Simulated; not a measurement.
# Si3Ni: one candidate structure, part 4 of 4

Where does Si3Ni go from the start given, Na3As type (P6_3/mmc, No. 194)?

DFT PBE, scalar-relativistic, plane waves, PAW. Earlier steps stand in the parts before.

## 5. Relaxing cell and atoms (candidate A)


input.yaml reads:

```yaml
crystal:
  lattice:
    - [4.203843229, 0.0, 0.0]
    - [-2.1019216145, 3.6406350298, 0.0]
    - [0.0, 0.0, 7.3135455016]
  atoms:
    - { symbol: Si, position: [0.0, 0.0, 0.25] }
    - { symbol: Si, position: [0.0, 0.0, 0.75] }
    - { symbol: Si, position: [0.3333333333, 0.6666666667, 0.5769091673] }
    - { symbol: Si, position: [0.6666666667, 0.3333333333, 0.0769091673] }
    - { symbol: Si, position: [0.3333333333, 0.6666666667, 0.9230908327] }
    - { symbol: Si, position: [0.6666666667, 0.3333333333, 0.4230908327] }
    - { symbol: Ni, position: [0.3333333333, 0.6666666667, 0.25] }
    - { symbol: Ni, position: [0.6666666667, 0.3333333333, 0.75] }
basis:
  ecutwfc: 420
kpoints:
  mp_grid: { grid: [12, 12, 6] }
hamiltonian:
  xc: pbe
scf:
  occupations: { method: gaussian, width: 0.1 }
output:
  forces: true
  stress: true
  eigenvalues: true
relax:
  adjacent_minimum: "off"
  f_tol: 0.01
  max_steps: 80
  cell: { stress_tol: 0.05 }
```

Launch:

```console
> dft run input.yaml --threads 1 --pin off --max-ram 2560MiB --backend cpu --events-out ev --progress --plain --runs-dir out
```

The program printed:

```text
Warning: RAYON_NUM_THREADS=1 ignored (pool sized by the plan → 1); use --threads N
Engine: dft, x86_64-unknown-linux-gnu
Pseudopotentials: kind: paw
Pseudopotential: Si, paw, valence charge 4, recommended cutoff 420 eV (normal), Si.paw
Pseudopotential: Ni, paw, valence charge 18, recommended cutoff 420 eV (normal), Ni.paw
Functional definition: PBE
  parameter kappa = 0.804
  parameter beta = 0.06672455060314922
  exchange = pbe_x(kappa = kappa, mu = beta*pi^2/3)
  correlation = pbe_c(beta = beta)
Crystal: 8 atoms, lattice volume = 111.931 Å³
Basis set: ecut = 420 eV, 2191 PW (Γ), exchange–correlation on 60×60×100 points (8 copies of the dense FFT grid, shifted against one another)
Bands: 38, of which v1, the nominal top of the filled ones, is band 30 counted from 1 (29 counted from 0)
Symmetry: 24 space group operations
Space group: P63/mmc (ITA 194), of the structure as read, at distance tolerance 4.8e-5 Å
k-points: 76 of 864
Non-local potential: Si, projectors of the file, l = 0: 2, l = 1: 2, l = 2: 2
Non-local potential: Ni, projectors of the file, l = 0: 3, l = 1: 2, l = 2: 3, l = 3: 1
PAW form: soft (Blöchl's): semilocal exchange-correlation on the pseudo side does not see the compensation charge
PAW one-centre angular grid: Si, 110 points (default); XC on 64 Gauss nodes
PAW one-centre angular grid: Ni, 590 points (default); XC on 64 Gauss nodes
Initial density: superposition of atomic densities (neutral atoms: chi_scale 0, normalization atom), corrected by the library's trained network
Initial wavefunctions: pseudopotential atomic-orbital guess
Functional: x = pbe(κ = 0.804, μ = 0.2195149727645171), c = pbe(β = 0.06672455060314922)
SCF iter   1: F=—  HF=-15492.517595 eV  |F-HF|=—  |Δ(HF+E_count)|=         —  Δρ=7.10e-3  dr2=4.53e-2  ethr=1.77e-3  ⟨swp⟩=6.7  Hψ=12838  notcnv=0
preconditioner: auto → Kerker (q_TF=auto, 2.459 Å⁻¹)  [metal: Δε(μ)=0.013 eV  Ē_g=6.726 eV  σ=0.100 eV  W_gap=0.08  n_scr=34 (ndim 8)  ℏωp=23.3 eV  f_vac=0.000  D(μ)=3.29/eV (n_scr^D=22)]
SCF iter   2: F=—  HF=-15492.517059 eV  |F-HF|=—  |Δ(HF+E_count)|=   5.36e-4  Δρ=2.01e-3  dr2=3.59e-3  ethr=7.54e-5  ⟨swp⟩=1.1  Hψ=3532  notcnv=0
SCF iter   3: F=—  HF=-15492.516775 eV  |F-HF|=—  |Δ(HF+E_count)|=   2.84e-4  Δρ=1.13e-3  dr2=1.53e-3  ethr=5.98e-6  ⟨swp⟩=2.6  Hψ=4937  notcnv=0
SCF iter   4: F=—  HF=-15492.516684 eV  |F-HF|=—  |Δ(HF+E_count)|=   9.11e-5  Δρ=1.72e-4  dr2=3.83e-5  ethr=2.55e-6  ⟨swp⟩=2.4  Hψ=4426  notcnv=0
SCF iter   5: F=—  HF=-15492.516623 eV  |F-HF|=—  |Δ(HF+E_count)|=   6.16e-5  Δρ=5.03e-5  dr2=2.36e-6  ethr=6.38e-8  ⟨swp⟩=2.4  Hψ=4470  notcnv=0
SCF iter   6: F=—  HF=-15492.516623 eV  |F-HF|=—  |Δ(HF+E_count)|=   1.70e-7  Δρ=1.83e-5  dr2=2.70e-7  ethr=3.93e-9  ⟨swp⟩=2.1  Hψ=4093  notcnv=0
SCF iter   7: F=-15492.516623 eV  HF=-15492.516623 eV  |F-HF|=2.55e-8  |Δ(HF+E_count)|=   1.94e-8  Δρ=5.20e-6  dr2=2.34e-8  ethr=1.67e-10  ⟨swp⟩=8.3  Hψ=12462  notcnv=0
SCF 1 converged in 7 iterations: F = -15492.516623 eV  dr2 = 2.34e-8
relax step   1: F+E_penalty+E_count = -15492.51662281 eV  Δ(F+E_penalty+E_count) = +0.000e0 eV  max|allowed force component| = 1.055e-2 eV/Å  Δτ_max = 0.0000 Å  P = +0.055 GPa  Ω = 111.931 Å³  (7 SCF iters, dr2 threshold 1.00e-7 eV, accepted)
Crystal: 8 atoms, lattice volume = 111.927 Å³
Basis set: ecut = 420 eV, 2167 PW (Γ), exchange–correlation on 60×60×100 points (8 copies of the dense FFT grid, shifted against one another)
Initial density: handed on by an earlier stage of this run
Initial wavefunctions: those handed on with the density
iter 1 solved again at ethr=3.10e-7 eV; its pass at ethr=3.10e-3 eV (dr2=1.86e-4 eV) is discarded
SCF iter   1: F=—  HF=-15492.519490 eV  |F-HF|=—  |Δ(HF+E_count)|=         —  Δρ=5.19e-4  dr2=2.30e-4  ethr=3.10e-7  ⟨swp⟩=2.6  Hψ=13979  notcnv=0
preconditioner: auto → Kerker (q_TF=auto, 2.459 Å⁻¹)  [metal: Δε(μ)=0.010 eV  Ē_g=6.713 eV  σ=0.100 eV  W_gap=0.05  n_scr=34 (ndim 8)  ℏωp=23.3 eV  f_vac=0.000  D(μ)=3.37/eV (n_scr^D=22)]
SCF iter   2: F=—  HF=-15492.519390 eV  |F-HF|=—  |Δ(HF+E_count)|=   9.95e-5  Δρ=2.78e-4  dr2=7.90e-5  ethr=3.10e-7  ⟨swp⟩=1.0  Hψ=2890  notcnv=0
SCF iter   3: F=—  HF=-15492.519364 eV  |F-HF|=—  |Δ(HF+E_count)|=   2.58e-5  Δρ=6.77e-5  dr2=3.74e-6  ethr=1.32e-7  ⟨swp⟩=2.3  Hψ=4366  notcnv=0
iter 4 did not close the SCF: its close was put off for the readings that it lacked (scf_convergence_deferred on its scf_iter line)
SCF iter   4: F=-15492.519364 eV  HF=-15492.519364 eV  |F-HF|=1.18e-7  |Δ(HF+E_count)|=   7.67e-7  Δρ=1.64e-5  dr2=2.00e-7  ethr=6.23e-9  ⟨swp⟩=2.3  Hψ=4430  notcnv=0
iter 5 did not close the SCF: its close was put off for the readings that it lacked (scf_convergence_deferred on its scf_iter line)
SCF iter   5: F=-15492.519364 eV  HF=-15492.519364 eV  |F-HF|=1.16e-9  |Δ(HF+E_count)|=   1.09e-8  Δρ=4.02e-6  dr2=1.50e-8  ethr=3.34e-10  ⟨swp⟩=2.0  Hψ=4239  notcnv=0
SCF iter   6: F=-15492.519364 eV  HF=-15492.519364 eV  |F-HF|=2.76e-10  |Δ(HF+E_count)|=   1.66e-9  Δρ=7.90e-7  dr2=9.94e-10  ethr=2.50e-11  ⟨swp⟩=1.8  Hψ=8232  notcnv=0
SCF 2 converged in 6 iterations: F = -15492.519364 eV  dr2 = 9.94e-10
relax step   2: F+E_penalty+E_count = -15492.51936364 eV  Δ(F+E_penalty+E_count) = -2.741e-3 eV  max|allowed force component| = 3.871e-3 eV/Å  Δτ_max = 0.0014 Å  P = +0.046 GPa  Ω = 111.927 Å³  energy of the carried Pulay correction = +1.124e-6 eV  (6 SCF iters, dr2 threshold 8.00e-7 eV, accepted)
Crystal: 8 atoms, lattice volume = 111.962 Å³
iter 1 solved again at ethr=1.37e-6 eV; its pass at ethr=3.10e-3 eV (dr2=8.22e-4 eV) is discarded
SCF iter   1: F=—  HF=-15492.522426 eV  |F-HF|=—  |Δ(HF+E_count)|=         —  Δρ=1.12e-3  dr2=9.74e-4  ethr=1.37e-6  ⟨swp⟩=2.5  Hψ=15061  notcnv=0
preconditioner: auto → Kerker (q_TF=auto, 2.459 Å⁻¹)  [metal: Δε(μ)=0.006 eV  Ē_g=6.710 eV  σ=0.100 eV  W_gap=0.03  n_scr=34 (ndim 8)  ℏωp=23.3 eV  f_vac=0.000  D(μ)=3.43/eV (n_scr^D=22)]
SCF iter   2: F=—  HF=-15492.522204 eV  |F-HF|=—  |Δ(HF+E_count)|=   2.22e-4  Δρ=6.02e-4  dr2=3.51e-4  ethr=1.37e-6  ⟨swp⟩=1.0  Hψ=2889  notcnv=0
SCF iter   3: F=—  HF=-15492.522052 eV  |F-HF|=—  |Δ(HF+E_count)|=   1.52e-4  Δρ=1.14e-4  dr2=1.07e-5  ethr=5.85e-7  ⟨swp⟩=2.5  Hψ=4353  notcnv=0
SCF iter   4: F=—  HF=-15492.522049 eV  |F-HF|=—  |Δ(HF+E_count)|=   2.45e-6  Δρ=3.86e-5  dr2=1.14e-6  ethr=1.79e-8  ⟨swp⟩=2.4  Hψ=4806  notcnv=0
iter 5 did not close the SCF: its close was put off for the readings that it lacked (scf_convergence_deferred on its scf_iter line)
SCF iter   5: F=-15492.522049 eV  HF=-15492.522049 eV  |F-HF|=8.26e-9  |Δ(HF+E_count)|=   6.57e-8  Δρ=8.04e-6  dr2=6.65e-8  ethr=1.91e-9  ⟨swp⟩=2.1  Hψ=4008  notcnv=0
SCF iter   6: F=-15492.522049 eV  HF=-15492.522049 eV  |F-HF|=1.78e-9  |Δ(HF+E_count)|=   6.39e-9  Δρ=1.91e-6  dr2=5.43e-9  ethr=1.11e-10  ⟨swp⟩=1.9  Hψ=8602  notcnv=0
SCF 3 converged in 6 iterations: F = -15492.522049 eV  dr2 = 5.43e-9
relax step   3: F+E_penalty+E_count = -15492.52204926 eV  Δ(F+E_penalty+E_count) = -2.686e-3 eV  max|allowed force component| = 3.876e-3 eV/Å  Δτ_max = 0.0017 Å  P = -0.001 GPa  Ω = 111.962 Å³  energy of the carried Pulay correction = -7.160e-6 eV  (6 SCF iters, dr2 threshold 8.00e-7 eV, accepted)
Crystal: 8 atoms, lattice volume = 111.949 Å³
Basis set: ecut = 420 eV, 2143 PW (Γ), exchange–correlation on 60×60×100 points (8 copies of the dense FFT grid, shifted against one another)
iter 1 solved again at ethr=3.07e-8 eV; its pass at ethr=3.10e-3 eV (dr2=1.84e-5 eV) is discarded
SCF iter   1: F=—  HF=-15492.522129 eV  |F-HF|=—  |Δ(HF+E_count)|=         —  Δρ=1.45e-4  dr2=2.13e-5  ethr=3.07e-8  ⟨swp⟩=2.4  Hψ=13918  notcnv=0
preconditioner: auto → Kerker (q_TF=auto, 2.459 Å⁻¹)  [metal: Δε(μ)=0.012 eV  Ē_g=6.710 eV  σ=0.100 eV  W_gap=0.07  n_scr=34 (ndim 8)  ℏωp=23.3 eV  f_vac=0.000  D(μ)=3.44/eV (n_scr^D=22)]
SCF iter   2: F=—  HF=-15492.522093 eV  |F-HF|=—  |Δ(HF+E_count)|=   3.57e-5  Δρ=7.93e-5  dr2=7.25e-6  ethr=3.07e-8  ⟨swp⟩=1.1  Hψ=2892  notcnv=0
SCF iter   3: F=—  HF=-15492.522089 eV  |F-HF|=—  |Δ(HF+E_count)|=   4.85e-6  Δρ=1.94e-5  dr2=3.24e-7  ethr=1.21e-8  ⟨swp⟩=2.3  Hψ=4356  notcnv=0
SCF iter   4: F=—  HF=-15492.522089 eV  |F-HF|=—  |Δ(HF+E_count)|=   5.72e-8  Δρ=4.68e-6  dr2=1.63e-8  ethr=5.39e-10  ⟨swp⟩=2.5  Hψ=4645  notcnv=0
iter 5 did not close the SCF: its close was put off for the readings that it lacked (scf_convergence_deferred on its scf_iter line)
SCF iter   5: F=-15492.522089 eV  HF=-15492.522089 eV  |F-HF|=1.29e-10  |Δ(HF+E_count)|=  5.58e-10  Δρ=1.25e-6  dr2=1.41e-9  ethr=2.72e-11  ⟨swp⟩=1.8  Hψ=3980  notcnv=0
SCF iter   6: F=-15492.522089 eV  HF=-15492.522089 eV  |F-HF|=4.18e-11  |Δ(HF+E_count)|=  7.28e-11  Δρ=2.81e-7  dr2=1.23e-10  ethr=2.35e-12  ⟨swp⟩=1.7  Hψ=8422  notcnv=0
SCF 4 converged in 6 iterations: F = -15492.522089 eV  dr2 = 1.23e-10
relax step   4: F+E_penalty+E_count = -15492.52208853 eV  Δ(F+E_penalty+E_count) = -3.928e-5 eV  max|allowed force component| = 8.221e-4 eV/Å  Δτ_max = 0.0007 Å  P = +0.012 GPa  Ω = 111.949 Å³  energy of the carried Pulay correction = -4.235e-6 eV  (6 SCF iters, dr2 threshold 1.36e-8 eV, accepted)
Initial wavefunctions: pseudopotential atomic-orbital guess (no wavefunctions were taken with the density)
iter 1 solved again at ethr=5.98e-6 eV; its pass at ethr=3.10e-3 eV (dr2=3.59e-3 eV) is discarded
SCF iter   1: F=—  HF=-15492.522093 eV  |F-HF|=—  |Δ(HF+E_count)|=         —  Δρ=1.11e-4  dr2=2.99e-7  ethr=5.98e-6  ⟨swp⟩=2.1  Hψ=18384  notcnv=0
eigensolver tolerance schedule: the retry pair's looser diagonalisation over-reported the residual by 11981.67 of it (diagonalisation noise at an unbounded share of the residual, at the tolerance the schedule requests for it); recorded, not acted on — ethr = c·dr2/N_el stays at c = 1.0e-1
preconditioner: auto → Kerker (q_TF=auto, 2.459 Å⁻¹)  [metal: Δε(μ)=0.011 eV  Ē_g=6.710 eV  σ=0.100 eV  W_gap=0.06  n_scr=34 (ndim 8)  ℏωp=23.3 eV  f_vac=0.000  D(μ)=3.44/eV (n_scr^D=22)]
SCF iter   2: F=—  HF=-15492.522082 eV  |F-HF|=—  |Δ(HF+E_count)|=   1.17e-5  Δρ=5.60e-5  dr2=7.58e-8  ethr=4.99e-10  ⟨swp⟩=2.9  Hψ=6206  notcnv=0
SCF iter   3: F=—  HF=-15492.522091 eV  |F-HF|=—  |Δ(HF+E_count)|=   9.58e-6  Δρ=1.89e-6  dr2=4.68e-10  ethr=1.26e-10  ⟨swp⟩=1.0  Hψ=2888  notcnv=0
SCF iter   4: F=—  HF=-15492.522091 eV  |F-HF|=—  |Δ(HF+E_count)|=   8.92e-9  Δρ=5.20e-7  dr2=2.33e-10  ethr=1.00e-12  ⟨swp⟩=2.2  Hψ=5029  notcnv=0
iter 5 did not close the SCF: its close was put off for the readings that it lacked (scf_convergence_deferred on its scf_iter line)
SCF iter   5: F=-15492.522091 eV  HF=-15492.522091 eV  |F-HF|=1.64e-11  |Δ(HF+E_count)|=  2.18e-11  Δρ=1.85e-7  dr2=3.87e-11  ethr=1.00e-12  ⟨swp⟩=1.0  Hψ=2888  notcnv=0
SCF iter   6: F=-15492.522091 eV  HF=-15492.522091 eV  |F-HF|=9.09e-12  |Δ(HF+E_count)|=    0.00e0  Δρ=5.50e-8  dr2=3.73e-12  ethr=1.00e-12  ⟨swp⟩=3.3  Hψ=9766  notcnv=0
SCF 5 converged in 6 iterations: F = -15492.522091 eV  dr2 = 3.73e-12
relax step   5: F+E_penalty+E_count = -15492.52209122 eV  Δ(F+E_penalty+E_count) = -2.688e-6 eV  max|allowed force component| = 7.473e-4 eV/Å  Δτ_max = 0.0000 Å  P = +0.012 GPa  Ω = 111.949 Å³  stress off target by 2.28e-2 GPa  SCF on the basis re-selected at this cell (its energy is not comparable with the rows above)  (6 SCF iters)
basis re-selected at this cell: Δ(F+E_penalty+E_count) = -2.688e-6 eV, ΔP = -0.000 GPa vs the last step (what re-selecting the basis moved, of the pressure what is left beyond the Pulay correction that the steps carried, after the strain that the cell walked since its last selection, with what the two solves' SCF thresholds leave and, on support functions, any second-order correction that the steps lacked; it is no measure of the basis error at this ecutwfc). This SCF's stress stands 2.28e-2 GPa from its target on what of the cell is left free (relax.cell.stress_tol is 5.00e-2 GPa) and its largest allowed force component is 7.47e-4 eV/Å (relax.f_tol is 1.00e-2 eV/Å): within both
SCF converged after 6 iterations
Free energy (F): -15492.522091 eV
Harris-Foulkes:  -15492.522091 eV  (|F-HF|=9.09e-12)
Internal energy: -15492.504902 eV  (E = F + TS)
E sigma→0 (E₀):  -15492.513496 eV
Entropy (-TS):   -0.017190 eV (-2.149 meV/atom)
Fermi energy:    12.030881 eV
--- Per-component energies (eV) ---
  E_band       = -670.931901
  E_kinetic    = 812.122309
  E_local      = -10343.417059  (includes V_loc(G=0)·N_el)
  E_nonlocal   = 1428.563341
  E_hartree    = 4503.769918
  E_xc         = -505.559433
  E_vxc        = -505.425472  (∫ρ·V_xc dr)
  E_paw        = -6336.835807  (= ΣΔE_a)
  E_vpaw       = -1070.315758  (= ΣTr[D̂ρ^β])
  E_aug_tail   = 0.001024  (compensation charges beyond the density's cutoff)
  E_ewald      = -5051.149194
  E_smearing   = -0.017190  (= −TS)
  E_closure    = -0.000000  (closes the sum)
  Σ components = -15492.522091   (vs F -15492.522091, Δ=0.00e0)
--- Forces (eV/Å), atoms counted from 1 ---
  atom   1  Si    -0.00000000     0.00000000    -0.00000000
  atom   2  Si     0.00000000    -0.00000000     0.00000000
  atom   3  Si     0.00000000    -0.00000000     0.00074727
  atom   4  Si     0.00000000     0.00000000     0.00074727
  atom   5  Si    -0.00000000    -0.00000000    -0.00074727
  atom   6  Si    -0.00000000     0.00000000    -0.00074727
  atom   7  Ni     0.00000000    -0.00000000    -0.00000000
  atom   8  Ni     0.00000000     0.00000000     0.00000000
  max |Σ_I F_I| component: 2.31e-18 eV/Å
--- Stress (GPa, compression-positive) ---
        0.007271      -0.000000      -0.000000
       -0.000000       0.007271       0.000000
       -0.000000       0.000000       0.022778
  P = ⅓ Tr σ = 0.0124 GPa (0.124 kbar)
--- Band table (eV; the first three rows and the last of 76) ---
  k-point 0: bands = ["-91.8811", "-91.8811", "-52.2956", "-52.2956", "-52.2956", "-52.2956", "-52.2875", "-52.2874", "-1.7359", "0.5600", "1.1381", "6.1900", "7.3155", "7.3155", "7.4040", "7.4040", "8.0439", "8.4169", "8.4169", "8.6187", "9.2474", "9.2474", "9.6512", "9.6730", "9.6730", "9.8287", "11.3435", "11.6481", "11.6678", "11.6678", "12.2452", "12.2452", "12.7368", "12.7368", "12.8788", "12.8788", "13.0767", "13.2455"]
  k-point 1: bands = ["-91.8811", "-91.8811", "-52.2956", "-52.2956", "-52.2956", "-52.2956", "-52.2875", "-52.2874", "-1.6629", "0.0308", "1.7842", "5.7706", "7.3164", "7.3164", "7.3930", "7.3930", "8.1208", "8.4651", "8.4651", "8.7039", "9.1694", "9.1694", "9.6193", "9.7349", "9.7790", "9.7790", "11.2378", "11.4644", "11.4644", "11.9812", "11.9812", "12.1574", "12.5661", "12.5661", "12.9907", "13.3004", "13.3004", "13.4965"]
  k-point 2: bands = ["-91.8811", "-91.8811", "-52.2956", "-52.2956", "-52.2956", "-52.2956", "-52.2874", "-52.2874", "-1.4447", "-0.5866", "2.7457", "4.8495", "7.3229", "7.3229", "7.3670", "7.3670", "8.3441", "8.5987", "8.5987", "8.8322", "8.9953", "8.9953", "9.3314", "9.5114", "10.0482", "10.0482", "10.9422", "10.9422", "11.7317", "11.9620", "11.9620", "12.2598", "12.2598", "12.7825", "12.7928", "13.5953", "14.0865", "14.0865"]
  k-point 75: bands = ["-91.8811", "-91.8811", "-52.2957", "-52.2957", "-52.2957", "-52.2957", "-52.2874", "-52.2874", "1.7006", "1.7006", "2.7581", "2.7581", "2.9810", "2.9810", "7.2157", "7.2157", "7.3132", "7.3132", "7.3480", "7.3480", "8.9044", "8.9044", "9.1914", "9.1914", "9.3651", "9.3651", "10.8313", "10.8313", "10.9233", "10.9233", "13.8256", "13.8256", "14.2805", "14.2805", "14.5415", "14.5415", "16.7509", "16.7509"]
--- Relaxed structure (4 steps of the walk, 4 accepted, 1 SCFs on fresh bases) ---
  F+E_penalty+E_count = -15492.52209122 eV   max|allowed force component| = 7.473e-4 eV/Å   (the final SCF, on the basis selected at the relaxed cell)
  cell:  # Å, volume = 111.9493 Å³
    - [4.1833744581251695, 0.0, -1.3439809411918435e-33]
    - [-2.0916872290625848, 3.622908554279357, 3.4374474219145784e-19]
    - [-2.3381618274769787e-33, 6.905368959977471e-19, 7.386474424281516]
  atoms:
    - { symbol: Si, position: [5.3414463301364744e-33, 1.6412534244824976e-32, 0.25] }
    - { symbol: Si, position: [-5.115751414778595e-33, -1.6346330402986664e-32, 0.75] }
    - { symbol: Si, position: [0.3333333333333333, 0.6666666666666666, 0.5763793639900956] }
    - { symbol: Si, position: [0.6666666666666666, 0.3333333333333333, 0.07637936399009548] }
    - { symbol: Si, position: [0.3333333333333333, 0.6666666666666666, 0.9236206360099044] }
    - { symbol: Si, position: [0.6666666666666666, 0.3333333333333333, 0.42362063600990457] }
    - { symbol: Ni, position: [0.3333333333333333, 0.6666666666666666, 0.25] }
    - { symbol: Ni, position: [0.6666666666666666, 0.3333333333333333, 0.75] }
```

Run time: 53 s. Hardware: 1 thread of Intel Xeon 6975P-C (Granite Rapids), shared host; peak memory 0.58 GiB.

The steps of the relaxation:

| step | E - E(step 1) (eV/cell) | largest force component (eV/Å) | pressure (GPa) | volume (Å³) |
| --- | --- | --- | --- | --- |
| 1 | 0.0000 | 0.0106 | 0.06 | 111.93 |
| 2 | -0.0027 | 0.0039 | 0.05 | 111.93 |
| 3 | -0.0054 | 0.0039 | 0.00 | 111.96 |
| 4 | -0.0055 | 0.0008 | 0.01 | 111.95 |
| 5 | -0.0055 | 0.0007 | 0.01 | 111.95 |

Step 1 is the start. Step 5 repeats the geometry before it on a plane-wave basis chosen anew for that cell, so its energy need not be comparable with the rows above.

|  | before | after | change |
| --- | --- | --- | --- |
| a (Å) | 4.204 | 4.183 | -0.5 % |
| b (Å) | 4.204 | 4.183 | -0.5 % |
| c (Å) | 7.314 | 7.386 | +1.0 % |
| volume (Å³/atom) | 13.99 | 13.99 | 0.0 % |
| shortest distance (Å) | 2.391 | 2.411 | +0.8 % |
| space group (0.01 Å) | P6_3/mmc | P6_3/mmc | same |

The run keeps the 24 symmetry operations of the start, so it could not have lowered the symmetry.

## 6. Results

This closing draws on all 4 parts.

Formation energies count from the elements, computed with the same settings in runs not shown here.

Rows marked E are candidates relaxed earlier by the same steps.

| candidate | start | space group at the end | atoms | volume (Å³/atom) | energy above the lowest (meV/atom) | gap on the mesh (eV) | formation energy (eV/atom) |
| --- | --- | --- | --- | --- | --- | --- | --- |
| A | Na3As type (P6_3/mmc, No. 194) | P6_3/mmc | 8 | 13.99 | 0.0 | 0.00 | +0.223 |
| E1 | BiF3 (D0_3) type (Fm-3m, No. 225) | Fm-3m | 4 | 13.32 | 67.5 | 0.00 | +0.291 |

The lowest is A, in P6_3/mmc; E1 follows 67 meV/atom higher. The ranking holds among these candidates alone. The lowest formation energy here, +0.22 eV/atom, is positive, so the elements lie lower than the structures tried; another structure of the compound can lie lower. A spin-polarised run here lost its starting moments, which speaks against magnetism, though one start doesn't rule it out.
